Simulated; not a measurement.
# AlCoTe3: from a guess to a relaxed structure

The task: take a trial cell of AlCoTe3 to zero force and stress.

Method: DFT PBE, scalar-relativistic, plane waves, PAW.

1 further run of the same task is left out (it didn't finish).

## Step 1: The starting structure

The structure is cubic, space group Pm-3m (No. 221). Conventional cell: a = 4.808 Å, b = 4.808 Å, c = 4.808 Å, α = 90.00°, β = 90.00°, γ = 90.00°. Al (site symmetry m-3m) has 6 Te at 2.40 Å as nearest neighbours. Co (site symmetry m-3m) is surrounded by 12 Te at 3.40 Å. Around Te (site symmetry 4/mmm) lie 2 Al at 2.40 Å and 4 Co at 3.40 Å and 8 Te at 3.40 Å.

As a file:

```xyz
5
Lattice="4.8084 0.0000 0.0000 0.0000 4.8084 0.0000 0.0000 0.0000 4.8084" Properties=species:S:1:pos:R:3 pbc="T T T"
Al    2.4042    2.4042    2.4042
Co    0.0000    0.0000    0.0000
Te    0.0000    2.4042    2.4042
Te    2.4042    0.0000    2.4042
Te    2.4042    2.4042    0.0000
```

Recipe of the guess: species swapped into a database cell of LaTiO3 (Pm-3m, No. 221), with Co on the La sites, Al on the Ti sites and Te on the O sites. Lengths come from tabulated atomic sizes and are only a guess.

## Step 2: Probe: one point on a coarse mesh

Input file input.yaml:

```yaml
crystal:
  lattice:
    - [4.80844805, 0.0, 0.0]
    - [0.0, 4.80844805, 0.0]
    - [0.0, 0.0, 4.80844805]
  atoms:
    - { symbol: Al, position: [0.5, 0.5, 0.5] }
    - { symbol: Co, position: [0.0, 0.0, 0.0], spin: 3.0 }
    - { symbol: Te, position: [0.0, 0.5, 0.5] }
    - { symbol: Te, position: [0.5, 0.0, 0.5] }
    - { symbol: Te, position: [0.5, 0.5, 0.0] }
basis:
  ecutwfc: 420
kpoints:
  mp_grid: { grid: [4, 4, 4] }
hamiltonian:
  xc: pbe
scf:
  occupations: { method: gaussian, width: 0.1 }
  lower_state_search: "off"
output:
  forces: true
  stress: true
  eigenvalues: true
  populations: true
magnetization:
  spin_polarized: true
```

On the command line:

```
dft run input.yaml --threads 1 --pin off --max-ram 2048MiB --backend cpu --events-out ev --progress --plain --runs-dir out
```

The program printed, cut to the lines that bear on the results:

```text
[...]
SCF converged after 20 iterations
Magnetization: 1.7945 μB (34.8973 up, 33.1027 down)
Absolute magnetization: 2.2920 μB (∫|ρ↑−ρ↓|, with the PAW one-centre terms)
Spin contamination: 0.3403 ħ² per cell (⟨S²⟩ above its minimum at these occupations)
Per-site moments (μB) at R_I (Å): [(-0.005998591731477746, 0.9917424103125), (2.0316876630784932, 1.4025355670445203), (-0.020986224684092402, 0.9917424103125), (-0.020986224684092353, 0.9917424103125), (-0.020986224684092256, 0.9917424103125)]
Free energy (F): -26597.409874 eV
[...]
E sigma→0 (E₀):  -26597.394602 eV
Entropy (-TS):   -0.030544 eV (-6.109 meV/atom)
Fermi energy:    11.806977 eV
[...]
--- Forces (eV/Å), atoms counted from 1 ---
  atom   1  Al     0.00000000    -0.00000000     0.00000000
  atom   2  Co    -0.00000000    -0.00000000    -0.00000000
  atom   3  Te     0.00000000     0.00000000    -0.00000000
  atom   4  Te     0.00000000    -0.00000000    -0.00000000
  atom   5  Te     0.00000000    -0.00000000     0.00000000
[...]
--- Stress (GPa, compression-positive) ---
       20.832027       0.000000       0.000000
       -0.000000      20.832027       0.000000
        0.000000       0.000000      20.832027
  P = ⅓ Tr σ = 20.8320 GPa (208.320 kbar)
--- Band table (eV; the first three rows and the last of 20) ---
[...]
--- Löwdin populations: 5 sites ---
  site symbol       q [e]    m [muB]
     0     Al      3.1090    -0.0007
     1     Co     16.6502     2.0080
     2     Te     15.8865    -0.0591
     3     Te     15.8865    -0.0591
     4     Te     15.8865    -0.0591
  spilling = 0.008548 (of n_electrons = 68.000000)
```

It took 14 s on 1 thread of Arm Neoverse V1, shared host; peak memory 0.41 GiB.

By site:

```
atom  moment in the atom's sphere (μB)  Löwdin electrons
 Al1                             -0.01              3.11
 Co2                              2.03             16.65
 Te3                             -0.02             15.89
 Te4                             -0.02             15.89
 Te5                             -0.02             15.89
```

The Löwdin counts miss 0.58 of the 68 electrons, which the atomic orbitals do not span, so they are no charges.

From the probe: pressure 20.8 GPa, largest force 0.00 eV/Å, gap on this mesh none (metal). A cheap, loose relaxation comes first.

## Step 3: A loose first relaxation

Changes to input.yaml since step 2:

```diff
@@ -27 +27,6 @@
   spin_polarized: true
+relax:
+  adjacent_minimum: "off"
+  f_tol: 0.04
+  max_steps: 70
+  cell: { stress_tol: 0.4 }
```

On the command line:

```
dft run input.yaml --threads 1 --pin off --max-ram 2048MiB --backend cpu --events-out ev --progress --plain --runs-dir out
```

The program printed:

```text
Warning: RAYON_NUM_THREADS=1 ignored (pool sized by the plan → 1); use --threads N
Engine: dft, aarch64-unknown-linux-gnu
Pseudopotentials: kind: paw
Pseudopotential: Al, paw, valence charge 3, recommended cutoff 420 eV (normal), Al.paw
Pseudopotential: Co, paw, valence charge 17, recommended cutoff 420 eV (normal), Co.paw
Pseudopotential: Te, paw, valence charge 16, recommended cutoff 420 eV (normal), Te.paw
Functional definition: PBE
  parameter kappa = 0.804
  parameter beta = 0.06672455060314922
  exchange = pbe_x(kappa = kappa, mu = beta*pi^2/3)
  correlation = pbe_c(beta = beta)
Crystal: 5 atoms, lattice volume = 111.177 Å³
Basis set: ecut = 420 eV, 2109 PW (Γ), exchange–correlation on 72×72×72 points (8 copies of the dense FFT grid, shifted against one another)
Bands: 43, of which v1, the nominal top of the filled ones, is band 34 counted from 1 (33 counted from 0)
Symmetry: 48 space group operations
Space group: Pm-3m (ITA 221), of the structure as read, at distance tolerance 4.8e-5 Å
Magnetic group: BNS 221.92 (UNI 1594), of the structure as read, at distance tolerance 4.8e-5 Å
k-points: 10 of 64
Non-local potential: Al, projectors of the file, l = 0: 2, l = 1: 2, l = 2: 1
Non-local potential: Co, projectors of the file, l = 0: 3, l = 1: 2, l = 2: 3, l = 3: 1
Non-local potential: Te, projectors of the file, l = 0: 2, l = 1: 2, l = 2: 2, l = 3: 2
PAW form: soft (Blöchl's): semilocal exchange-correlation on the pseudo side does not see the compensation charge
PAW one-centre angular grid: Al, 110 points (default); XC on 64 Gauss nodes
PAW one-centre angular grid: Co, 590 points (default); XC on 64 Gauss nodes
PAW one-centre angular grid: Te, 590 points (default); XC on 64 Gauss nodes
Initial density: superposition of atomic densities (chi_scale 0.1, normalization cell)
Starting moments: Σ|m| = 3 μB on 1 of 5 sites
Initial wavefunctions: pseudopotential atomic-orbital guess
Functional: x = pbe(κ = 0.804, μ = 0.2195149727645171), c = pbe(β = 0.06672455060314922)
SCF iter   1: F=—  HF=-26599.552106 eV  |F-HF|=—  |Δ(HF+E_count)|=         —  Δρ=1.98e-1 (↑1.96e-2 ↓1.98e-1)  dr2=4.02e1  dr2_m=1.04e1  M=0.508 μB ∫|m|=0.649 μB  β_m=0.30  ethr=3.10e-3  ⟨swp⟩=8.0  Hψ=3792  notcnv=0  defer=6
preconditioner: auto → Kerker (q_TF=auto, 2.514 Å⁻¹)  [metal: Δε(μ)=0.067 eV  Ē_g=8.600 eV  σ=0.100 eV  W_gap=0.35  n_scr=26 (ndim 8)  ℏωp=19.3 eV  f_vac=0.000  D(μ)=3.34/eV (n_scr^D=26)]
spin=Collinear: Kerker preconditioning applied to the charge; magnetization (m = ρ↑ − ρ↓) channel mixes plain (no charge-response kernel on spin).
SCF iter   2: F=—  HF=-26603.793420 eV  |F-HF|=—  |Δ(HF+E_count)|=    4.24e0  Δρ=2.01e-1 (↑8.64e-2 ↓2.01e-1)  dr2=8.21e1  dr2_m=3.60e0  M=4.955 μB ∫|m|=4.955 μB  β_m=0.30  ethr=3.10e-3  ⟨swp⟩=3.5  Hψ=2013  notcnv=0  defer=66
preconditioner: auto → Resta (q_TF=auto, 2.514 Å⁻¹)  ε∞=6.1  [insulator: Δε(μ)=0.358 eV  Ē_g=8.533 eV  σ=0.100 eV  W_gap=0.89  n_scr=26 (ndim 8)  ℏωp=19.3 eV  f_vac=0.000  D(μ)=1.64/eV (n_scr^D=6)  ε∞_Penn≈6.1]
spin=Collinear: Resta preconditioning applied to the charge; magnetization (m = ρ↑ − ρ↓) channel mixes plain (no charge-response kernel on spin).
SCF iter   3: F=—  HF=-26597.483037 eV  |F-HF|=—  |Δ(HF+E_count)|=    6.31e0  Δρ=6.12e-2 (↑4.68e-2 ↓6.12e-2)  dr2=1.30e1  dr2_m=5.71e-2  M=3.705 μB ∫|m|=3.718 μB  β_m=0.30  ethr=3.10e-3  ⟨swp⟩=3.0  Hψ=1917  notcnv=0  defer=68
SCF iter   4: F=—  HF=-26603.605386 eV  |F-HF|=—  |Δ(HF+E_count)|=    6.12e0  Δρ=2.81e-1 (↑2.10e-2 ↓2.81e-1)  dr2=7.90e1  dr2_m=1.95e1  M=0.103 μB ∫|m|=0.329 μB  β_m=0.30  ethr=3.10e-3  ⟨swp⟩=3.2  Hψ=2127  notcnv=0  defer=51
SCF iter   5: F=—  HF=-26597.279834 eV  |F-HF|=—  |Δ(HF+E_count)|=    6.33e0  Δρ=1.07e-1 (↑3.60e-2 ↓1.07e-1)  dr2=6.88e0  dr2_m=5.16e0  M=1.283 μB ∫|m|=1.777 μB  β_m=0.30  ethr=3.10e-3  ⟨swp⟩=2.9  Hψ=1894  notcnv=2  defer=65
Mixer restart at iter 5: flushing history
spin-set hold released at iteration 5 (the charge has settled, or the pull on large starting moments outlasts its swing): the magnetisation degrees of freedom join the quasi-Newton model from the next iteration; the mixer history was flushed
SCF iter   6: F=—  HF=-26599.279113 eV  |F-HF|=—  |Δ(HF+E_count)|=    2.00e0  Δρ=1.79e-1 (↑4.44e-2 ↓1.79e-1)  dr2=5.23e1  dr2_m=4.91e0  M=5.018 μB ∫|m|=5.018 μB  β_m=0.16  ethr=3.10e-3  ⟨swp⟩=2.9  Hψ=1876  notcnv=0  defer=60  recentre
SCF iter   7: F=—  HF=-26597.382800 eV  |F-HF|=—  |Δ(HF+E_count)|=    1.90e0  Δρ=9.90e-2 (↑2.85e-2 ↓9.90e-2)  dr2=6.61e0  dr2_m=4.08e0  M=1.269 μB ∫|m|=1.748 μB  β_m=0.04  ethr=3.10e-3  ⟨swp⟩=2.9  Hψ=1872  notcnv=0  defer=57
SCF iter   8: F=—  HF=-26597.204689 eV  |F-HF|=—  |Δ(HF+E_count)|=   1.78e-1  Δρ=3.21e-2 (↑3.21e-2 ↓1.64e-2)  dr2=2.07e-1  dr2_m=5.64e-1  M=2.130 μB ∫|m|=2.580 μB  β_m=0.11  ethr=3.10e-3  ⟨swp⟩=2.0  Hψ=1039  notcnv=0  defer=58
SCF iter   9: F=—  HF=-26597.330846 eV  |F-HF|=—  |Δ(HF+E_count)|=   1.26e-1  Δρ=1.69e-2 (↑1.69e-2 ↓1.31e-2)  dr2=2.92e-2  dr2_m=2.11e-1  M=1.849 μB ∫|m|=2.369 μB  β_m=0.20  ethr=3.04e-4  ⟨swp⟩=2.0  Hψ=1068  notcnv=0  defer=58
SCF iter  10: F=—  HF=-26597.381577 eV  |F-HF|=—  |Δ(HF+E_count)|=   5.07e-2  Δρ=1.38e-2 (↑3.11e-3 ↓1.38e-2)  dr2=2.10e-1  dr2_m=3.25e-2  M=1.834 μB ∫|m|=2.344 μB  β_m=0.31  ethr=4.30e-5  ⟨swp⟩=2.1  Hψ=1663  notcnv=0  defer=55
SCF iter  11: F=—  HF=-26597.382551 eV  |F-HF|=—  |Δ(HF+E_count)|=   9.74e-4  Δρ=5.14e-3 (↑1.20e-3 ↓5.14e-3)  dr2=8.80e-3  dr2_m=6.80e-3  M=1.724 μB ∫|m|=2.222 μB  β_m=0.66  ethr=4.30e-5  ⟨swp⟩=2.0  Hψ=897  notcnv=0  defer=55
SCF iter  12: F=—  HF=-26597.390018 eV  |F-HF|=—  |Δ(HF+E_count)|=   7.47e-3  Δρ=4.13e-3 (↑9.10e-4 ↓4.13e-3)  dr2=3.32e-3  dr2_m=5.02e-3  M=1.767 μB ∫|m|=2.229 μB  β_m=0.83  ethr=1.29e-5  ⟨swp⟩=2.0  Hψ=1498  notcnv=0  defer=55
SCF iter  13: F=—  HF=-26597.398044 eV  |F-HF|=—  |Δ(HF+E_count)|=   8.03e-3  Δρ=6.39e-3 (↑1.27e-3 ↓6.39e-3)  dr2=4.89e-2  dr2_m=9.77e-3  M=1.730 μB ∫|m|=2.179 μB  β_m=0.81  ethr=4.89e-6  ⟨swp⟩=2.0  Hψ=1103  notcnv=0  defer=53  recentre
SCF iter  14: F=—  HF=-26597.408168 eV  |F-HF|=—  |Δ(HF+E_count)|=   1.01e-2  Δρ=3.28e-3 (↑6.81e-4 ↓3.28e-3)  dr2=1.22e-2  dr2_m=2.11e-3  M=1.771 μB ∫|m|=2.236 μB  β_m=0.76  ethr=4.89e-6  ⟨swp⟩=2.0  Hψ=1654  notcnv=0  defer=52
SCF iter  15: F=—  HF=-26597.410043 eV  |F-HF|=—  |Δ(HF+E_count)|=   1.87e-3  Δρ=3.74e-3 (↑6.18e-4 ↓3.74e-3)  dr2=2.32e-2  dr2_m=2.58e-3  M=1.846 μB ∫|m|=2.324 μB  β_m=0.88  ethr=4.89e-6  ⟨swp⟩=2.0  Hψ=1214  notcnv=0  defer=52
SCF iter  16: F=—  HF=-26597.409889 eV  |F-HF|=—  |Δ(HF+E_count)|=   1.54e-4  Δρ=1.80e-3 (↑2.23e-4 ↓1.80e-3)  dr2=5.21e-3  dr2_m=6.82e-4  M=1.819 μB ∫|m|=2.307 μB  β_m=0.77  ethr=4.89e-6  ⟨swp⟩=1.2  Hψ=814  notcnv=0  defer=52
SCF iter  17: F=—  HF=-26597.409839 eV  |F-HF|=—  |Δ(HF+E_count)|=   5.00e-5  Δρ=7.90e-4 (↑8.22e-5 ↓7.90e-4)  dr2=9.03e-4  dr2_m=1.37e-4  M=1.804 μB ∫|m|=2.299 μB  β_m=0.73  ethr=4.89e-6  ⟨swp⟩=1.0  Hψ=808  notcnv=0  defer=52
SCF iter  18: F=—  HF=-26597.409818 eV  |F-HF|=—  |Δ(HF+E_count)|=   2.07e-5  Δρ=2.00e-4 (↑1.84e-5 ↓2.00e-4)  dr2=5.30e-5  dr2_m=9.23e-6  M=1.797 μB ∫|m|=2.293 μB  β_m=0.87  ethr=1.33e-6  ⟨swp⟩=1.0  Hψ=808  notcnv=0  defer=52
SCF iter  19: F=—  HF=-26597.409874 eV  |F-HF|=—  |Δ(HF+E_count)|=   5.65e-5  Δρ=5.02e-5 (↑5.44e-6 ↓5.02e-5)  dr2=3.34e-6  dr2_m=5.38e-7  M=1.795 μB ∫|m|=2.292 μB  β_m=0.93  ethr=7.79e-8  ⟨swp⟩=1.0  Hψ=810  notcnv=0  defer=52
SCF iter  20: F=-26597.409874 eV  HF=-26597.409874 eV  |F-HF|=8.46e-9  |Δ(HF+E_count)|=   5.53e-8  Δρ=2.65e-6 (↑9.46e-7 ↓2.65e-6)  dr2=1.09e-8  dr2_m=1.65e-9  M=1.795 μB ∫|m|=2.292 μB  ethr=1.47e-10  ⟨swp⟩=11.2  Hψ=3719  notcnv=0
SCF 1 converged in 20 iterations: F = -26597.409874 eV  dr2 = 1.09e-8
relax step   1: F+E_penalty+E_count = -26597.40987437 eV  Δ(F+E_penalty+E_count) = +0.000e0 eV  max|allowed force component| = 2.869e-29 eV/Å  Δτ_max = 0.0000 Å  P = +20.832 GPa  Ω = 111.177 Å³  (20 SCF iters, dr2 threshold 1.00e-7 eV, accepted)
[... from here on, the SCF cycles and remarks between the steps are left out ...]
relax step   2: F+E_penalty+E_count = -26598.84708109 eV  Δ(F+E_penalty+E_count) = -1.437e0 eV  max|allowed force component| = 5.732e-30 eV/Å  Δτ_max = 0.0000 Å  P = +7.635 GPa  Ω = 128.242 Å³  energy of the carried Pulay correction = -5.120e-3 eV  (16 SCF iters, dr2 threshold 5.00e-7 eV, accepted)
relax step   3: F+E_penalty+E_count = -26599.20269938 eV  Δ(F+E_penalty+E_count) = -3.556e-1 eV  max|allowed force component| = 1.608e-29 eV/Å  Δτ_max = 0.0000 Å  P = +1.954 GPa  Ω = 140.702 Å³  energy of the carried Pulay correction = -8.423e-3 eV  (16 SCF iters, dr2 threshold 5.00e-7 eV, accepted)
relax step   4: F+E_penalty+E_count = -26599.23368587 eV  Δ(F+E_penalty+E_count) = -3.099e-2 eV  max|allowed force component| = 1.298e-29 eV/Å  Δτ_max = 0.0000 Å  P = +0.200 GPa  Ω = 145.562 Å³  energy of the carried Pulay correction = -9.626e-3 eV  (14 SCF iters, dr2 threshold 5.00e-7 eV, accepted)
relax step   5: F+E_penalty+E_count = -26599.28010995 eV  Δ(F+E_penalty+E_count) = -4.642e-2 eV  max|allowed force component| = 1.198e-29 eV/Å  Δτ_max = 0.0000 Å  P = +0.846 GPa  Ω = 145.562 Å³  stress off target by 8.46e-1 GPa  SCF on the basis re-selected at this cell (its energy is not comparable with the rows above)  (14 SCF iters)
relax step   6: F+E_penalty+E_count = -26599.28722962 eV  Δ(F+E_penalty+E_count) = -7.120e-3 eV  max|allowed force component| = 3.576e-30 eV/Å  Δτ_max = 0.0000 Å  P = +0.178 GPa  Ω = 148.008 Å³  energy of the carried Pulay correction = -6.280e-4 eV  (10 SCF iters, dr2 threshold 5.00e-7 eV, accepted)
relax step   7: F+E_penalty+E_count = -26599.28783000 eV  Δ(F+E_penalty+E_count) = -6.004e-4 eV  max|allowed force component| = 1.250e-29 eV/Å  Δτ_max = 0.0000 Å  P = +0.173 GPa  Ω = 148.008 Å³  stress off target by 1.73e-1 GPa  SCF on the basis re-selected at this cell (its energy is not comparable with the rows above)  (9 SCF iters)
basis re-selected at this cell: Δ(F+E_penalty+E_count) = -6.004e-4 eV, ΔP = -0.005 GPa vs the last step (what re-selecting the basis moved, of the pressure what is left beyond the Pulay correction that the steps carried, after the strain that the cell walked since its last selection, with what the two solves' SCF thresholds leave and, on support functions, any second-order correction that the steps lacked; it is no measure of the basis error at this ecutwfc). This SCF's stress stands 1.73e-1 GPa from its target on what of the cell is left free (relax.cell.stress_tol is 4.00e-1 GPa) and its largest allowed force component is 1.25e-29 eV/Å (relax.f_tol is 4.00e-2 eV/Å): within both
SCF converged after 9 iterations
Magnetization: 2.3526 μB (35.1763 up, 32.8237 down)
Absolute magnetization: 2.4517 μB (∫|ρ↑−ρ↓|, with the PAW one-centre terms)
Spin contamination: 0.3351 ħ² per cell (⟨S²⟩ above its minimum at these occupations)
Per-site moments (μB) at R_I (Å): [(-0.006943241016805223, 1.0909947939233597), (2.3657373635050796, 1.542899634044855), (0.0007001043438506038, 1.0909947939233597), (0.0007001043438509572, 1.0909947939233597), (0.0007001043438505111, 1.0909947939233597)]
Free energy (F): -26599.287830 eV
Harris-Foulkes:  -26599.287830 eV  (|F-HF|=4.00e-10)
Internal energy: -26599.246834 eV  (E = F + TS)
E sigma→0 (E₀):  -26599.267332 eV
Entropy (-TS):   -0.040996 eV (-8.199 meV/atom)
Fermi energy:    7.563963 eV
--- Per-component energies (eV) ---
  E_band       = -1250.253857
  E_kinetic    = 1006.512015
  E_local      = -8049.975803  (includes V_loc(G=0)·N_el)
  E_nonlocal   = -447.760901
  E_hartree    = 4212.609773
  E_xc         = -563.345157
  E_vxc        = -535.307390  (∫ρ·V_xc dr)
  E_paw        = -15979.759298  (= ΣΔE_a)
  E_vpaw       = -1648.942068  (= ΣTr[D̂ρ^β])
  E_aug_tail   = -0.000438  (compensation charges beyond the density's cutoff)
  E_ewald      = -6777.527025
  E_smearing   = -0.040996  (= −TS)
  E_closure    = -0.000000  (closes the sum)
  Σ components = -26599.287830   (vs F -26599.287830, Δ=0.00e0)
--- Forces (eV/Å), atoms counted from 1 ---
  atom   1  Al     0.00000000    -0.00000000     0.00000000
  atom   2  Co    -0.00000000     0.00000000    -0.00000000
  atom   3  Te    -0.00000000    -0.00000000    -0.00000000
  atom   4  Te     0.00000000     0.00000000     0.00000000
  atom   5  Te    -0.00000000     0.00000000     0.00000000
  max |Σ_I F_I| component: 1.37e-29 eV/Å
--- Stress (GPa, compression-positive) ---
        0.173293       0.000000       0.000000
        0.000000       0.173293      -0.000000
        0.000000      -0.000000       0.173293
  P = ⅓ Tr σ = 0.1733 GPa (1.733 kbar)
--- Band table (eV; the first three rows and the last of 20) ---
  k-point 0 ↑: bands = ["-88.6808", "-52.0035", "-52.0035", "-52.0035", "-29.1530", "-29.1495", "-29.1495", "-29.1466", "-29.1466", "-29.1466", "-29.1436", "-29.1436", "-29.1425", "-29.1398", "-29.1398", "-29.1398", "-29.1252", "-29.1252", "-29.1252", "-5.0671", "-2.5596", "-2.5596", "2.6531", "2.6531", "2.6531", "4.7846", "4.7846", "4.7846", "5.4182", "5.5417", "5.5417", "6.8484", "6.8484", "6.8484", "7.1720", "7.1720", "7.1720", "7.9258", "11.6738", "11.6738", "11.6738", "12.6025", "12.6025"]
[... 3 lines left out ...]
--- Relaxed structure (5 steps of the walk, 5 accepted, 2 SCFs on fresh bases) ---
  F+E_penalty+E_count = -26599.28783000 eV   max|allowed force component| = 1.250e-29 eV/Å   (the final SCF, on the basis selected at the relaxed cell)
  cell:  # Å, volume = 148.0083 Å³
    - [5.289671728113259, 9.027796614315166e-34, -1.79753461476142e-33]
    - [1.324076836766223e-34, 5.289671728113259, 2.5679065925163143e-34]
    - [-1.0271626370065257e-33, 2.5679065925163143e-34, 5.289671728113259]
  atoms:
    - { symbol: Al, position: [0.5, 0.5, 0.5] }
    - { symbol: Co, position: [-8.0731922311816e-36, -8.34438473554458e-38, -1.0430480924979107e-38] }
    - { symbol: Te, position: [2.044374260016552e-36, 0.5, 0.5] }
    - { symbol: Te, position: [0.5, -9.178823208727206e-37, 0.5] }
    - { symbol: Te, position: [0.5, 0.5, 4.172192367640184e-38] }
--- Löwdin populations: 5 sites ---
  site symbol       q [e]    m [muB]
     0     Al      3.0467    -0.0034
     1     Co     16.4756     2.3789
     2     Te     16.0295    -0.0049
     3     Te     16.0295    -0.0049
     4     Te     16.0295    -0.0049
  spilling = 0.005726 (of n_electrons = 68.000000)
```

Run time: 73 s. Hardware: 1 thread of Arm Neoverse V1, shared host; peak memory 0.45 GiB.

Step by step:

| step | E - E(step 1) (eV/cell) | largest force component (eV/Å) | pressure (GPa) | volume (Å³) |
| --- | --- | --- | --- | --- |
| 1 | 0.0000 | 0.0000 | 20.83 | 111.18 |
| 2 | -1.4372 | 0.0000 | 7.63 | 128.24 |
| 3 | -1.7928 | 0.0000 | 1.95 | 140.70 |
| 4 | -1.8238 | 0.0000 | 0.20 | 145.56 |
| 5 | -1.8702 | 0.0000 | 0.85 | 145.56 |
| 6 | -1.8774 | 0.0000 | 0.18 | 148.01 |
| 7 | -1.8780 | 0.0000 | 0.17 | 148.01 |

Step 1 is the start. Steps 5, 7 each repeat the geometry before them on a plane-wave basis chosen anew, so the energy can jump there without any move.

|  | before | after | change |
| --- | --- | --- | --- |
| a (Å) | 4.808 | 5.290 | +10.0 % |
| b (Å) | 4.808 | 5.290 | +10.0 % |
| c (Å) | 4.808 | 5.290 | +10.0 % |
| volume (Å³/atom) | 22.24 | 29.60 | +33.1 % |
| shortest distance (Å) | 2.404 | 2.645 | +10.0 % |
| space group (0.01 Å) | Pm-3m | Pm-3m | same |

Forces and stress were held to the start's 48 operations: a distortion of lower symmetry was not tested.

Site by site:

```
atom  moment in the atom's sphere (μB)  Löwdin electrons
 Al1                             -0.01              3.05
 Co2                              2.37             16.48
 Te3                              0.00             16.03
 Te4                              0.00             16.03
 Te5                              0.00             16.03
```

The Löwdin counts miss 0.39 of the 68 electrons, which the atomic orbitals do not span, so they are no charges.

[end of part 1 of 2]
